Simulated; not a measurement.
# TeW2S3: a trial structure relaxed

Where does this trial cell of TeW2S3 go when cell and atoms are let free?

Program: an electronic-structure code. Level of theory: DFT PBE, scalar-relativistic, plane waves, PAW. These are calculated values, not measurements.

1 further run of the same task is left out (set aside as unsound or not needed).

### Step 1. The structure to begin with

Symmetry: Cmmm, No. 65, orthorhombic system. Conventional cell: a = 6.306 Å, b = 9.980 Å, c = 4.672 Å, α = 90.00°, β = 90.00°, γ = 90.00°. Te (site symmetry mmm) has 2 S at 2.34 Å as nearest neighbours. Around W (site symmetry m2m) lie 2 S at 1.73 Å. S (site symmetry mmm) has 2 Te at 2.34 Å as nearest neighbours. S (site symmetry 2/m) has 2 W at 1.73 Å as nearest neighbours.

Coordinates:

```
CELL_PARAMETERS angstrom
3.15308 -4.98996 0.00000
3.15308 4.98996 0.00000
0.00000 0.00000 4.67174
ATOMIC_POSITIONS crystal
Te 0.00000 0.00000 0.50000
W 0.32123 0.67877 0.00000
W 0.67877 0.32123 0.00000
S 0.00000 0.00000 0.00000
S 0.00000 0.50000 0.00000
S 0.50000 0.00000 0.00000
```

The cell is invented: random cell by space group and Wyckoff sites (Cmmm, No. 65). Its size is a rough estimate.

### Step 2. The guess as it stands, on a coarse mesh

File input.yaml:

```yaml
crystal:
  lattice:
    - [3.15307932, -4.98996191, 0.0]
    - [3.15307932, 4.98996191, 0.0]
    - [0.0, 0.0, 4.67173931]
  atoms:
    - { symbol: Te, position: [0.0, 0.0, 0.5] }
    - { symbol: W, position: [0.32122646, 0.67877354, 0.0] }
    - { symbol: W, position: [0.67877354, 0.32122646, 0.0] }
    - { symbol: S, position: [0.0, 0.0, 0.0] }
    - { symbol: S, position: [0.0, 0.5, 0.0] }
    - { symbol: S, position: [0.5, 0.0, 0.0] }
basis:
  ecutwfc: 420
kpoints:
  mp_grid: { grid: [4, 4, 4] }
hamiltonian:
  xc: pbe
scf:
  occupations: { method: gaussian, width: 0.1 }
  lower_state_search: "off"
output:
  forces: true
  stress: true
  eigenvalues: true
```

On the command line:

```
$ dft run input.yaml --threads 1 --pin off --max-ram 2560MiB --backend cpu --events-out ev --progress --plain --runs-dir out
```

The program printed, cut to the lines that bear on the results:

```text
[...]
SCF converged after 9 iterations
Free energy (F): -30426.756239 eV
[...]
E sigma→0 (E₀):  -30426.739982 eV
Entropy (-TS):   -0.032516 eV (-5.419 meV/atom)
Fermi energy:    8.499982 eV
[...]
--- Forces (eV/Å), atoms counted from 1 ---
  atom   1  Te     0.00000000     0.00000000     0.00000000
  atom   2  W      0.00000000   -25.22222300     0.00000000
  atom   3  W      0.00000000    25.22222300     0.00000000
  atom   4  S      0.00000000     0.00000000     0.00000000
  atom   5  S      0.00000000     0.00000000     0.00000000
  atom   6  S      0.00000000     0.00000000     0.00000000
[...]
--- Stress (GPa, compression-positive) ---
      164.720745       0.000000       0.000000
        0.000000      38.346513       0.000000
        0.000000       0.000000       9.739570
  P = ⅓ Tr σ = 70.9356 GPa (709.356 kbar)
--- Band table (eV; the first three rows and the last of 21) ---
[...]
```

Run time: 15 s. Hardware: 1 thread of AMD EPYC (Zen 3), shared host; peak memory 0.46 GiB.

Read-out: pressure 70.9 GPa, largest force 25.22 eV/Å, gap on this mesh none (metal). A guess like this is first relaxed loosely on the coarse mesh.

[end of part 1 of 3]
